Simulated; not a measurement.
# Rb2N: one candidate of a structure search, part 2 of 3

Where does this trial cell of Rb2N go when cell and atoms are let free?

DFT PBE, scalar-relativistic, plane waves, PAW.

## (4) Coarse relaxation

input.yaml reads:

```yaml
crystal:
  lattice:
    - [0.0, 3.8262802, 3.8262802]
    - [3.8262802, 0.0, 3.8262802]
    - [3.8262802, 3.8262802, 0.0]
  atoms:
    - { symbol: Rb, position: [0.5, 0.5, 0.5] }
    - { symbol: Rb, position: [0.75, 0.75, 0.75] }
    - { symbol: "N", position: [0.0, 0.0, 0.0], spin: 1.0 }
basis:
  ecutwfc: 420
kpoints:
  mp_grid: { grid: [4, 4, 4] }
hamiltonian:
  xc: pbe
scf:
  occupations: { method: gaussian, width: 0.1 }
  lower_state_search: "off"
output:
  forces: true
  stress: true
  eigenvalues: true
  populations: true
magnetization:
  spin_polarized: true
relax:
  adjacent_minimum: "off"
  f_tol: 0.04
  max_steps: 70
  cell: { stress_tol: 0.4 }
```

Run with:

```console
$ dft run input.yaml --threads 1 --pin off --max-ram 2048MiB --backend cpu --events-out ev --progress --plain --runs-dir out
```

The log of the run:

```text
Warning: RAYON_NUM_THREADS=1 ignored (pool sized by the plan → 1); use --threads N
Engine: dft, x86_64-unknown-linux-gnu
Pseudopotentials: kind: paw
Pseudopotential: Rb, paw, valence charge 9, recommended cutoff 420 eV (normal), Rb.paw
Pseudopotential: N, paw, valence charge 5, recommended cutoff 420 eV (normal), N.paw
Functional definition: PBE
  parameter kappa = 0.804
  parameter beta = 0.06672455060314922
  exchange = pbe_x(kappa = kappa, mu = beta*pi^2/3)
  correlation = pbe_c(beta = beta)
Crystal: 3 atoms, lattice volume = 112.037 Å³
Basis set: ecut = 420 eV, 2133 PW (Γ), exchange–correlation on 80×80×80 points (8 copies of the dense FFT grid, shifted against one another)
Bands: 16, of which v1, the nominal top of the filled ones, is band 12 counted from 1 (11 counted from 0)
Symmetry: 24 space group operations
Space group: F-43m (ITA 216), of the structure as read, at distance tolerance 4.8e-5 Å
Magnetic group: BNS 216.74 (UNI 1576), of the structure as read, at distance tolerance 4.8e-5 Å
k-points: 8 of 64 (time reversal used)
Non-local potential: Rb, projectors of the file, l = 0: 3, l = 1: 2, l = 2: 2
Non-local potential: N, projectors of the file, l = 0: 2, l = 1: 2, l = 2: 1
PAW form: soft (Blöchl's): semilocal exchange-correlation on the pseudo side does not see the compensation charge
PAW one-centre angular grid: Rb, 110 points (default); XC on 64 Gauss nodes
PAW one-centre angular grid: N, 110 points (default); XC on 64 Gauss nodes
Initial density: superposition of atomic densities (chi_scale 0.1, normalization cell, long waves kept (reshape's long-wave potential 0.00 eV rms))
Starting moments: Σ|m| = 1 μB on 1 of 3 sites
Initial wavefunctions: pseudopotential atomic-orbital guess
Functional: x = pbe(κ = 0.804, μ = 0.2195149727645171), c = pbe(β = 0.06672455060314922)
SCF iter   1: F=—  HF=-6915.905192 eV  |F-HF|=—  |Δ(HF+E_count)|=         —  Δρ=2.83e-2 (↑2.83e-2 ↓2.76e-2)  dr2=4.49e0  dr2_m=3.83e-3  M=1.031 μB ∫|m|=1.270 μB  β_m=1.00  ethr=3.10e-3  ⟨swp⟩=7.1  Hψ=1532  notcnv=0
preconditioner: auto → none  [insulator: Δε(μ)=0.098 eV  Ē_g=12.312 eV  σ=0.100 eV  W_gap=0.51  n_scr=14 (ndim 8)  ℏωp=15.3 eV  f_vac=0.000  D(μ)=4.26/eV (n_scr^D=26)  ε∞_Penn≈2.5]
SCF iter   2: F=—  HF=-6915.642502 eV  |F-HF|=—  |Δ(HF+E_count)|=   2.63e-1  Δρ=1.72e-2 (↑1.72e-2 ↓1.34e-2)  dr2=2.15e0  dr2_m=6.46e-3  M=1.000 μB ∫|m|=1.153 μB  β_m=1.00  ethr=3.10e-3  ⟨swp⟩=3.2  Hψ=664  notcnv=1
preconditioner: auto → Kerker (q_TF=auto, 2.095 Å⁻¹)  [metal: Δε(μ)=0.037 eV  Ē_g=12.392 eV  σ=0.100 eV  W_gap=0.20  n_scr=14 (ndim 8)  ℏωp=15.3 eV  f_vac=0.000  D(μ)=8.94/eV (n_scr^D=112)]
spin=Collinear: Kerker preconditioning applied to the charge; magnetization (m = ρ↑ − ρ↓) channel mixes plain (no charge-response kernel on spin).
SCF iter   3: F=—  HF=-6915.283344 eV  |F-HF|=—  |Δ(HF+E_count)|=   3.59e-1  Δρ=5.55e-3 (↑5.55e-3 ↓4.29e-3)  dr2=2.07e-1  dr2_m=4.84e-3  M=1.000 μB ∫|m|=1.213 μB  β_m=1.00  ethr=3.10e-3  ⟨swp⟩=2.7  Hψ=401  notcnv=0
SCF iter   4: F=—  HF=-6915.392946 eV  |F-HF|=—  |Δ(HF+E_count)|=   1.10e-1  Δρ=1.10e-2 (↑9.11e-3 ↓1.10e-2)  dr2=8.44e-1  dr2_m=1.34e-3  M=1.031 μB ∫|m|=1.338 μB  β_m=1.00  ethr=9.01e-4  ⟨swp⟩=4.4  Hψ=596  notcnv=0  defer=1
SCF iter   5: F=—  HF=-6915.281045 eV  |F-HF|=—  |Δ(HF+E_count)|=   1.12e-1  Δρ=2.16e-3 (↑2.16e-3 ↓1.49e-3)  dr2=2.71e-2  dr2_m=5.08e-4  M=1.000 μB ∫|m|=1.294 μB  β_m=0.30  ethr=9.01e-4  ⟨swp⟩=2.9  Hψ=468  notcnv=0
SCF iter   6: F=—  HF=-6915.282679 eV  |F-HF|=—  |Δ(HF+E_count)|=   1.63e-3  Δρ=6.43e-4 (↑5.95e-4 ↓6.43e-4)  dr2=1.94e-3  dr2_m=2.56e-4  M=1.000 μB ∫|m|=1.299 μB  β_m=1.00  ethr=1.18e-4  ⟨swp⟩=1.9  Hψ=358  notcnv=0
SCF iter   7: F=—  HF=-6915.283177 eV  |F-HF|=—  |Δ(HF+E_count)|=   4.97e-4  Δρ=5.25e-4 (↑4.14e-4 ↓5.25e-4)  dr2=1.09e-3  dr2_m=4.81e-5  M=1.000 μB ∫|m|=1.302 μB  β_m=1.00  ethr=8.45e-6  ⟨swp⟩=2.1  Hψ=317  notcnv=0
SCF iter   8: F=—  HF=-6915.284034 eV  |F-HF|=—  |Δ(HF+E_count)|=   8.57e-4  Δρ=2.18e-4 (↑1.44e-4 ↓2.18e-4)  dr2=8.83e-5  dr2_m=8.60e-6  M=1.000 μB ∫|m|=1.304 μB  β_m=1.00  ethr=4.73e-6  ⟨swp⟩=2.1  Hψ=399  notcnv=0
SCF iter   9: F=—  HF=-6915.284269 eV  |F-HF|=—  |Δ(HF+E_count)|=   2.35e-4  Δρ=1.19e-4 (↑9.50e-5 ↓1.19e-4)  dr2=4.88e-5  dr2_m=2.78e-6  M=1.000 μB ∫|m|=1.306 μB  β_m=1.00  ethr=3.84e-7  ⟨swp⟩=1.5  Hψ=280  notcnv=0
SCF iter  10: F=—  HF=-6915.284429 eV  |F-HF|=—  |Δ(HF+E_count)|=   1.60e-4  Δρ=9.12e-5 (↑2.89e-5 ↓9.12e-5)  dr2=1.84e-5  dr2_m=1.85e-6  M=1.000 μB ∫|m|=1.308 μB  β_m=1.00  ethr=2.12e-7  ⟨swp⟩=2.1  Hψ=411  notcnv=0
SCF iter  11: F=—  HF=-6915.284492 eV  |F-HF|=—  |Δ(HF+E_count)|=   6.33e-5  Δρ=3.62e-5 (↑3.25e-5 ↓3.62e-5)  dr2=1.98e-6  dr2_m=7.20e-7  M=1.000 μB ∫|m|=1.309 μB  β_m=1.00  ethr=7.98e-8  ⟨swp⟩=1.9  Hψ=287  notcnv=0
SCF iter  12: F=—  HF=-6915.284520 eV  |F-HF|=—  |Δ(HF+E_count)|=   2.78e-5  Δρ=2.89e-5 (↑2.89e-5 ↓9.77e-6)  dr2=1.64e-6  dr2_m=2.08e-7  M=1.000 μB ∫|m|=1.310 μB  β_m=0.30  ethr=8.61e-9  ⟨swp⟩=2.2  Hψ=449  notcnv=0
Mixer restart at iter 12: flushing history
spin-set hold released at iteration 12 (site moments contracting): the magnetisation degrees of freedom join the quasi-Newton model from the next iteration; the mixer history was flushed
SCF iter  13: F=—  HF=-6915.284540 eV  |F-HF|=—  |Δ(HF+E_count)|=   2.05e-5  Δρ=2.12e-5 (↑2.12e-5 ↓1.36e-5)  dr2=3.46e-7  dr2_m=2.51e-7  M=1.000 μB ∫|m|=1.310 μB  β_m=0.65  ethr=7.12e-9  ⟨swp⟩=2.2  Hψ=322  notcnv=0
SCF iter  14: F=—  HF=-6915.284562 eV  |F-HF|=—  |Δ(HF+E_count)|=   2.19e-5  Δρ=2.85e-5 (↑2.85e-5 ↓4.14e-6)  dr2=1.31e-6  dr2_m=1.80e-7  M=1.000 μB ∫|m|=1.311 μB  β_m=0.57  ethr=1.50e-9  ⟨swp⟩=2.6  Hψ=463  notcnv=0
SCF iter  15: F=—  HF=-6915.284562 eV  |F-HF|=—  |Δ(HF+E_count)|=   1.32e-7  Δρ=1.18e-5 (↑9.21e-6 ↓1.18e-5)  dr2=3.77e-8  dr2_m=1.10e-7  M=1.000 μB ∫|m|=1.311 μB  β_m=0.78  ethr=4.35e-10  ⟨swp⟩=2.8  Hψ=851  notcnv=0
iter 16 did not close the SCF: its close was put off for a magnetic moment that had not settled (scf_convergence_deferred on its scf_iter line)
SCF iter  16: F=-6915.284562 eV  HF=-6915.284562 eV  |F-HF|=5.16e-9  |Δ(HF+E_count)|=   1.24e-7  Δρ=3.32e-6 (↑3.28e-6 ↓3.32e-6)  dr2=4.27e-9  dr2_m=1.09e-8  M=1.000 μB ∫|m|=1.312 μB  β_m=0.89  ethr=1.64e-10  ⟨swp⟩=4.6  Hψ=866  notcnv=0
SCF iter  17: F=-6915.284562 eV  HF=-6915.284562 eV  |F-HF|=9.32e-10  |Δ(HF+E_count)|=   1.29e-8  Δρ=5.28e-7 (↑2.62e-7 ↓5.28e-7)  dr2=1.80e-9  dr2_m=5.62e-11  M=1.000 μB ∫|m|=1.312 μB  ethr=1.86e-11  ⟨swp⟩=1.8  Hψ=738  notcnv=0
SCF 1 converged in 17 iterations: F = -6915.284562 eV  dr2 = 1.80e-9
relax step   1: F+E_penalty+E_count = -6915.28456221 eV  Δ(F+E_penalty+E_count) = +0.000e0 eV  max|allowed force component| = 1.438e-16 eV/Å  Δτ_max = 0.0000 Å  P = -1.680 GPa  Ω = 112.037 Å³  (17 SCF iters, dr2 threshold 1.00e-7 eV, accepted)
Crystal: 3 atoms, lattice volume = 104.251 Å³
Basis set: ecut = 420 eV, 2085 PW (Γ), exchange–correlation on 80×80×80 points (8 copies of the dense FFT grid, shifted against one another)
Initial density: handed on by an earlier stage of this run
Starting moments: Σ|m| = 1 μB on 1 of 3 sites; this step starts from the density that it was given
Initial wavefunctions: those handed on with the density
iter 1 solved again at ethr=1.77e-5 eV; its pass at ethr=3.10e-3 eV (dr2=4.06e-3 eV) is discarded
SCF iter   1: F=—  HF=-6915.357497 eV  |F-HF|=—  |Δ(HF+E_count)|=         —  Δρ=1.20e-3 (↑1.20e-3 ↓5.52e-4)  dr2=3.61e-3  dr2_m=1.90e-4  M=1.000 μB ∫|m|=1.273 μB  β_m=0.30  ethr=1.77e-5  ⟨swp⟩=2.6  Hψ=1902  notcnv=0
preconditioner: auto → Kerker (q_TF=auto, 2.121 Å⁻¹)  [metal: Δε(μ)=0.057 eV  Ē_g=12.388 eV  σ=0.100 eV  W_gap=0.31  n_scr=14 (ndim 8)  ℏωp=15.9 eV  f_vac=0.018  D(μ)=6.57/eV (n_scr^D=64)]
spin=Collinear: Kerker preconditioning applied to the charge; magnetization (m = ρ↑ − ρ↓) channel mixes plain (no charge-response kernel on spin).
SCF iter   2: F=—  HF=-6915.357315 eV  |F-HF|=—  |Δ(HF+E_count)|=   1.82e-4  Δρ=5.78e-4 (↑5.78e-4 ↓4.58e-4)  dr2=7.80e-4  dr2_m=1.08e-4  M=1.000 μB ∫|m|=1.269 μB  β_m=0.40  ethr=1.57e-5  ⟨swp⟩=1.9  Hψ=290  notcnv=0
SCF iter   3: F=—  HF=-6915.357534 eV  |F-HF|=—  |Δ(HF+E_count)|=   2.20e-4  Δρ=3.46e-4 (↑3.46e-4 ↓3.38e-4)  dr2=4.22e-4  dr2_m=5.44e-5  M=1.000 μB ∫|m|=1.265 μB  β_m=0.56  ethr=3.39e-6  ⟨swp⟩=1.4  Hψ=270  notcnv=0
SCF iter   4: F=—  HF=-6915.357761 eV  |F-HF|=—  |Δ(HF+E_count)|=   2.26e-4  Δρ=1.33e-4 (↑7.92e-5 ↓1.33e-4)  dr2=1.26e-4  dr2_m=3.58e-6  M=1.000 μB ∫|m|=1.258 μB  β_m=0.85  ethr=1.84e-6  ⟨swp⟩=1.9  Hψ=297  notcnv=0
SCF iter   5: F=—  HF=-6915.357807 eV  |F-HF|=—  |Δ(HF+E_count)|=   4.59e-5  Δρ=3.88e-5 (↑2.13e-5 ↓3.88e-5)  dr2=6.06e-6  dr2_m=2.40e-7  M=1.000 μB ∫|m|=1.254 μB  β_m=0.92  ethr=5.50e-7  ⟨swp⟩=2.1  Hψ=313  notcnv=0
SCF iter   6: F=—  HF=-6915.357811 eV  |F-HF|=—  |Δ(HF+E_count)|=   4.26e-6  Δρ=1.71e-5 (↑1.18e-5 ↓1.71e-5)  dr2=5.64e-7  dr2_m=1.40e-7  M=1.000 μB ∫|m|=1.254 μB  β_m=0.96  ethr=2.64e-8  ⟨swp⟩=2.2  Hψ=326  notcnv=0
SCF iter   7: F=-6915.357812 eV  HF=-6915.357812 eV  |F-HF|=3.69e-8  |Δ(HF+E_count)|=   9.19e-7  Δρ=4.60e-6 (↑1.82e-6 ↓4.60e-6)  dr2=7.94e-8  dr2_m=5.45e-9  M=1.000 μB ∫|m|=1.254 μB  ethr=1.30e-9  ⟨swp⟩=7.1  Hψ=1355  notcnv=0
SCF 2 converged in 7 iterations: F = -6915.357812 eV  dr2 = 7.94e-8
relax step   2: F+E_penalty+E_count = -6915.35781171 eV  Δ(F+E_penalty+E_count) = -7.325e-2 eV  max|allowed force component| = 8.211e-17 eV/Å  Δτ_max = 0.0000 Å  P = -1.119 GPa  Ω = 104.251 Å³  energy of the carried Pulay correction = +3.978e-3 eV  (7 SCF iters, dr2 threshold 3.00e-7 eV, accepted)
Crystal: 3 atoms, lattice volume = 91.576 Å³
Basis set: ecut = 420 eV, 1807 PW (Γ), exchange–correlation on 80×80×80 points (8 copies of the dense FFT grid, shifted against one another)
iter 1 solved again at ethr=3.87e-5 eV; its pass at ethr=3.10e-3 eV (dr2=8.91e-3 eV) is discarded
SCF iter   1: F=—  HF=-6915.391895 eV  |F-HF|=—  |Δ(HF+E_count)|=         —  Δρ=1.90e-3 (↑1.90e-3 ↓1.01e-3)  dr2=8.90e-3  dr2_m=3.60e-4  M=1.000 μB ∫|m|=1.203 μB  β_m=0.30  ethr=3.87e-5  ⟨swp⟩=2.2  Hψ=1893  notcnv=0
preconditioner: auto → Kerker (q_TF=auto, 2.167 Å⁻¹)  [metal: Δε(μ)=0.085 eV  Ē_g=12.557 eV  σ=0.100 eV  W_gap=0.43  n_scr=14 (ndim 8)  ℏωp=16.9 eV  f_vac=0.004  D(μ)=6.56/eV (n_scr^D=64)]
spin=Collinear: Kerker preconditioning applied to the charge; magnetization (m = ρ↑ − ρ↓) channel mixes plain (no charge-response kernel on spin).
SCF iter   2: F=—  HF=-6915.391447 eV  |F-HF|=—  |Δ(HF+E_count)|=   4.48e-4  Δρ=9.78e-4 (↑9.78e-4 ↓7.74e-4)  dr2=2.48e-3  dr2_m=1.89e-4  M=1.000 μB ∫|m|=1.199 μB  β_m=0.42  ethr=3.87e-5  ⟨swp⟩=1.8  Hψ=283  notcnv=0
SCF iter   3: F=—  HF=-6915.391915 eV  |F-HF|=—  |Δ(HF+E_count)|=   4.69e-4  Δρ=5.54e-4 (↑5.54e-4 ↓5.09e-4)  dr2=1.19e-3  dr2_m=8.28e-5  M=1.000 μB ∫|m|=1.194 μB  β_m=0.68  ethr=1.08e-5  ⟨swp⟩=1.4  Hψ=267  notcnv=0
SCF iter   4: F=—  HF=-6915.392415 eV  |F-HF|=—  |Δ(HF+E_count)|=   5.00e-4  Δρ=2.03e-4 (↑1.50e-4 ↓2.03e-4)  dr2=3.03e-4  dr2_m=1.11e-6  M=1.000 μB ∫|m|=1.186 μB  β_m=0.86  ethr=5.18e-6  ⟨swp⟩=2.0  Hψ=301  notcnv=0
SCF iter   5: F=—  HF=-6915.392479 eV  |F-HF|=—  |Δ(HF+E_count)|=   6.39e-5  Δρ=7.46e-5 (↑4.08e-5 ↓7.46e-5)  dr2=1.60e-5  dr2_m=4.49e-7  M=1.000 μB ∫|m|=1.183 μB  β_m=0.93  ethr=1.32e-6  ⟨swp⟩=2.1  Hψ=314  notcnv=0
SCF iter   6: F=—  HF=-6915.392498 eV  |F-HF|=—  |Δ(HF+E_count)|=   1.85e-5  Δρ=2.22e-5 (↑2.22e-5 ↓1.40e-5)  dr2=5.68e-7  dr2_m=1.43e-7  M=1.000 μB ∫|m|=1.183 μB  β_m=0.96  ethr=6.97e-8  ⟨swp⟩=2.1  Hψ=343  notcnv=0
iter 7 did not close the SCF: its close was put off for a magnetic moment that had not settled (scf_convergence_deferred on its scf_iter line)
SCF iter   7: F=-6915.392499 eV  HF=-6915.392499 eV  |F-HF|=3.10e-8  |Δ(HF+E_count)|=   1.29e-6  Δρ=5.29e-6 (↑3.31e-6 ↓5.29e-6)  dr2=5.30e-8  dr2_m=1.02e-8  M=1.000 μB ∫|m|=1.183 μB  β_m=0.98  ethr=1.30e-9  ⟨swp⟩=7.1  Hψ=1383  notcnv=0
SCF iter   8: F=-6915.392499 eV  HF=-6915.392499 eV  |F-HF|=1.16e-9  |Δ(HF+E_count)|=   6.64e-8  Δρ=1.47e-6 (↑9.34e-7 ↓1.47e-6)  dr2=5.42e-9  dr2_m=7.30e-10  M=1.000 μB ∫|m|=1.183 μB  ethr=2.30e-10  ⟨swp⟩=1.8  Hψ=764  notcnv=0
SCF 3 converged in 8 iterations: F = -6915.392499 eV  dr2 = 5.42e-9
relax step   3: F+E_penalty+E_count = -6915.39249907 eV  Δ(F+E_penalty+E_count) = -3.469e-2 eV  max|allowed force component| = 9.175e-17 eV/Å  Δτ_max = 0.0000 Å  P = +0.654 GPa  Ω = 91.576 Å³  energy of the carried Pulay correction = +1.111e-2 eV  (8 SCF iters, dr2 threshold 3.00e-7 eV, accepted)
[... 14 lines left out ...]
relax step   4: F+E_penalty+E_count = -6915.39759089 eV  Δ(F+E_penalty+E_count) = -5.092e-3 eV  max|allowed force component| = 9.098e-17 eV/Å  Δτ_max = 0.0000 Å  P = +0.050 GPa  Ω = 94.873 Å³  energy of the carried Pulay correction = +9.168e-3 eV  (7 SCF iters, dr2 threshold 3.00e-7 eV, accepted)
Basis set: ecut = 420 eV, 1837 PW (Γ), exchange–correlation on 72×72×72 points (8 copies of the dense FFT grid, shifted against one another)
Initial wavefunctions: pseudopotential atomic-orbital guess (no wavefunctions were taken with the density)
iter 1 solved again at ethr=9.65e-8 eV; its pass at ethr=3.10e-3 eV (dr2=2.22e-5 eV) is discarded
SCF iter   1: F=—  HF=-6915.393393 eV  |F-HF|=—  |Δ(HF+E_count)|=         —  Δρ=1.54e-4 (↑1.54e-4 ↓8.49e-5)  dr2=9.13e-6  dr2_m=1.08e-6  M=1.000 μB ∫|m|=1.200 μB  β_m=0.30  ethr=9.65e-8  ⟨swp⟩=4.3  Hψ=2527  notcnv=0
preconditioner: auto → Kerker (q_TF=auto, 2.154 Å⁻¹)  [metal: Δε(μ)=0.069 eV  Ē_g=12.505 eV  σ=0.100 eV  W_gap=0.36  n_scr=14 (ndim 8)  ℏωp=16.6 eV  f_vac=0.028  D(μ)=6.70/eV (n_scr^D=64)]
spin=Collinear: Kerker preconditioning applied to the charge; magnetization (m = ρ↑ − ρ↓) channel mixes plain (no charge-response kernel on spin).
SCF iter   2: F=—  HF=-6915.393416 eV  |F-HF|=—  |Δ(HF+E_count)|=   2.32e-5  Δρ=1.04e-4 (↑1.04e-4 ↓5.70e-5)  dr2=2.75e-6  dr2_m=5.05e-7  M=1.000 μB ∫|m|=1.200 μB  β_m=0.48  ethr=3.97e-8  ⟨swp⟩=2.0  Hψ=310  notcnv=0
SCF iter   3: F=—  HF=-6915.393447 eV  |F-HF|=—  |Δ(HF+E_count)|=   3.10e-5  Δρ=3.82e-5 (↑3.82e-5 ↓2.15e-5)  dr2=3.74e-7  dr2_m=6.54e-8  M=1.000 μB ∫|m|=1.200 μB  β_m=0.58  ethr=1.20e-8  ⟨swp⟩=2.1  Hψ=339  notcnv=0
SCF iter   4: F=—  HF=-6915.393449 eV  |F-HF|=—  |Δ(HF+E_count)|=   2.40e-6  Δρ=1.24e-6 (↑1.19e-6 ↓1.24e-6)  dr2=1.28e-9  dr2_m=1.64e-10  M=1.000 μB ∫|m|=1.200 μB  β_m=0.79  ethr=1.62e-9  ⟨swp⟩=2.1  Hψ=365  notcnv=0
SCF iter   5: F=-6915.393449 eV  HF=-6915.393449 eV  |F-HF|=3.64e-10  |Δ(HF+E_count)|=   7.74e-9  Δρ=3.71e-7 (↑3.71e-7 ↓2.58e-7)  dr2=2.91e-10  dr2_m=4.23e-11  M=1.000 μB ∫|m|=1.200 μB  ethr=5.55e-12  ⟨swp⟩=3.1  Hψ=1064  notcnv=0
SCF 5 converged in 5 iterations: F = -6915.393449 eV  dr2 = 2.91e-10
relax step   5: F+E_penalty+E_count = -6915.39344924 eV  Δ(F+E_penalty+E_count) = +4.142e-3 eV  max|allowed force component| = 1.049e-16 eV/Å  Δτ_max = 0.0000 Å  P = -0.033 GPa  Ω = 94.873 Å³  stress off target by 3.32e-2 GPa  SCF on the basis re-selected at this cell (its energy is not comparable with the rows above)  (5 SCF iters)
basis re-selected at this cell: Δ(F+E_penalty+E_count) = +4.142e-3 eV, ΔP = -0.083 GPa vs the last step (what re-selecting the basis moved, of the pressure what is left beyond the Pulay correction that the steps carried, after the strain that the cell walked since its last selection, with what the two solves' SCF thresholds leave and, on support functions, any second-order correction that the steps lacked; it is no measure of the basis error at this ecutwfc). The dense FFT grid was sized anew with the basis: this SCF ran on 36×36×36 points, the steps before it on 40×40×40, so part of this shift can come from that change (see relax.cell in the input reference). This SCF's stress stands 3.32e-2 GPa from its target on what of the cell is left free (relax.cell.stress_tol is 4.00e-1 GPa) and its largest allowed force component is 1.05e-16 eV/Å (relax.f_tol is 4.00e-2 eV/Å): within both
SCF converged after 5 iterations
Magnetization: 1.0000 μB (12.0000 up, 11.0000 down)
Absolute magnetization: 1.1995 μB (∫|ρ↑−ρ↓|, with the PAW one-centre terms)
Spin contamination: 0.0419 ħ² per cell (⟨S²⟩ above its minimum at these occupations)
Per-site moments (μB) at R_I (Å): [(-0.012793814901609224, 1.2931793531903288), (0.002134036708356357, 1.2931793531903288), (1.0293861955901384, 1.2931793531903288)]
Free energy (F): -6915.393449 eV
Harris-Foulkes:  -6915.393449 eV  (|F-HF|=3.64e-10)
Internal energy: -6915.359937 eV  (E = F + TS)
E sigma→0 (E₀):  -6915.376693 eV
Entropy (-TS):   -0.033512 eV (-11.171 meV/atom)
Fermi energy:    5.078231 eV
--- Per-component energies (eV) ---
  E_band       = -171.676397
  E_kinetic    = 508.997259
  E_local      = -1334.715057  (includes V_loc(G=0)·N_el)
  E_nonlocal   = 392.853630
  E_hartree    = 350.478794
  E_xc         = -319.938673
  E_vxc        = -348.355387  (∫ρ·V_xc dr)
  E_paw        = -5361.914844  (= ΣΔE_a)
  E_vpaw       = -91.414799  (= ΣTr[D̂ρ^β])
  E_aug_tail   = 0.000081  (compensation charges beyond the density's cutoff)
  E_ewald      = -1151.121125
  E_smearing   = -0.033512  (= −TS)
  E_closure    = 0.000000  (closes the sum)
  Σ components = -6915.393449   (vs F -6915.393449, Δ=0.00e0)
--- Forces (eV/Å), atoms counted from 1 ---
  atom   1  Rb     0.00000000    -0.00000000     0.00000000
  atom   2  Rb     0.00000000    -0.00000000     0.00000000
  atom   3  N     -0.00000000     0.00000000    -0.00000000
  max |Σ_I F_I| component: 1.30e-16 eV/Å
--- Stress (GPa, compression-positive) ---
       -0.033155       0.000000       0.000000
        0.000000      -0.033155      -0.000000
        0.000000      -0.000000      -0.033155
  P = ⅓ Tr σ = -0.0332 GPa (-0.332 kbar)
--- Band table (eV; the first three rows and the last of 16) ---
  k-point 0 ↑: bands = ["-23.6319", "-22.7711", "-7.9184", "-7.9184", "-7.9184", "-6.8901", "-6.7467", "-6.7467", "-6.7467", "4.0644", "4.0644", "4.0644", "5.8143", "8.5154", "8.5154", "9.9588"]
  k-point 1 ↑: bands = ["-23.5888", "-22.8196", "-8.0157", "-7.9921", "-7.9921", "-7.0842", "-6.6604", "-6.6604", "-6.4191", "3.7524", "3.9926", "3.9926", "6.9457", "8.8070", "8.8070", "9.3542"]
  k-point 2 ↑: bands = ["-23.5395", "-22.8742", "-8.1771", "-8.0571", "-8.0571", "-6.8958", "-6.5832", "-6.5832", "-6.4192", "3.6313", "3.9392", "3.9392", "8.2529", "8.9626", "9.1111", "9.1111"]
  k-point 7 ↓: bands = ["-23.5118", "-22.9133", "-8.2836", "-8.2412", "-7.6261", "-7.0782", "-6.5367", "-6.4180", "-5.2235", "4.7169", "5.0158", "5.1366", "7.9850", "8.8394", "9.0206", "9.3719"]
--- Relaxed structure (4 steps of the walk, 4 accepted, 1 SCFs on fresh bases) ---
  F+E_penalty+E_count = -6915.39344924 eV   max|allowed force component| = 1.049e-16 eV/Å   (the final SCF, on the basis selected at the relaxed cell)
  cell:  # Å, volume = 94.8730 Å³
    - [-3.5498467269426434e-33, 3.619963382666194, 3.619963382666194]
    - [3.619963382666194, -1.2016927753523856e-33, 3.619963382666194]
    - [3.619963382666194, 3.619963382666194, -3.571041605426474e-33]
  atoms:
    - { symbol: Rb, position: [0.5, 0.5, 0.5] }
    - { symbol: Rb, position: [0.75, 0.75, 0.75] }
    - { symbol: N, position: [2.42583184861011e-33, -2.2356801878545052e-33, -2.629965249127157e-33] }
--- Löwdin populations: 3 sites ---
  site symbol       q [e]    m [muB]
     0     Rb      8.2971    -0.0691
     1     Rb      8.2373    -0.0343
     2      N      6.1334     1.1511
  spilling = 0.014442 (of n_electrons = 23.000000)
```

Run time: 20 s. Hardware: 1 thread of Intel Xeon Platinum 8375C at 2.90GHz (Ice Lake), shared host; peak memory 0.42 GiB.

Relaxation path:

```csv
step,E - E(step 1) (eV/cell),largest force component (eV/Å),pressure (GPa),volume (Å³)
1,0.0000,0.0000,-1.68,112.04
2,-0.0733,0.0000,-1.12,104.25
3,-0.1079,0.0000,0.65,91.58
4,-0.1130,0.0000,0.05,94.87
5,-0.1089,0.0000,-0.03,94.87
```

Step 1 is the start. Step 5 repeats the geometry before it on a plane-wave basis chosen anew for that cell, so its energy need not be comparable with the rows above.

Lengths and angles in the start's conventional setting:

|  | before | after | change |
| --- | --- | --- | --- |
| a (Å) | 7.653 | 7.240 | -5.4 % |
| b (Å) | 7.653 | 7.240 | -5.4 % |
| c (Å) | 7.653 | 7.240 | -5.4 % |
| volume (Å³/atom) | 37.35 | 31.62 | -15.3 % |
| shortest distance (Å) | 3.314 | 3.135 | -5.4 % |
| space group (0.01 Å) | F-43m | F-43m | same |

Forces and stress were held to the start's 24 operations: a distortion of lower symmetry was not tested.

Per atom:

| atom | moment in the atom's sphere (μB) | Löwdin electrons |
| --- | --- | --- |
| Rb1 | -0.01 | 8.30 |
| Rb2 | 0.00 | 8.24 |
| N3 | 1.03 | 6.13 |

The Löwdin counts miss 0.33 of the 23 electrons, which the atomic orbitals do not span, so they are no charges.

(Continued in part 3 of 3.)
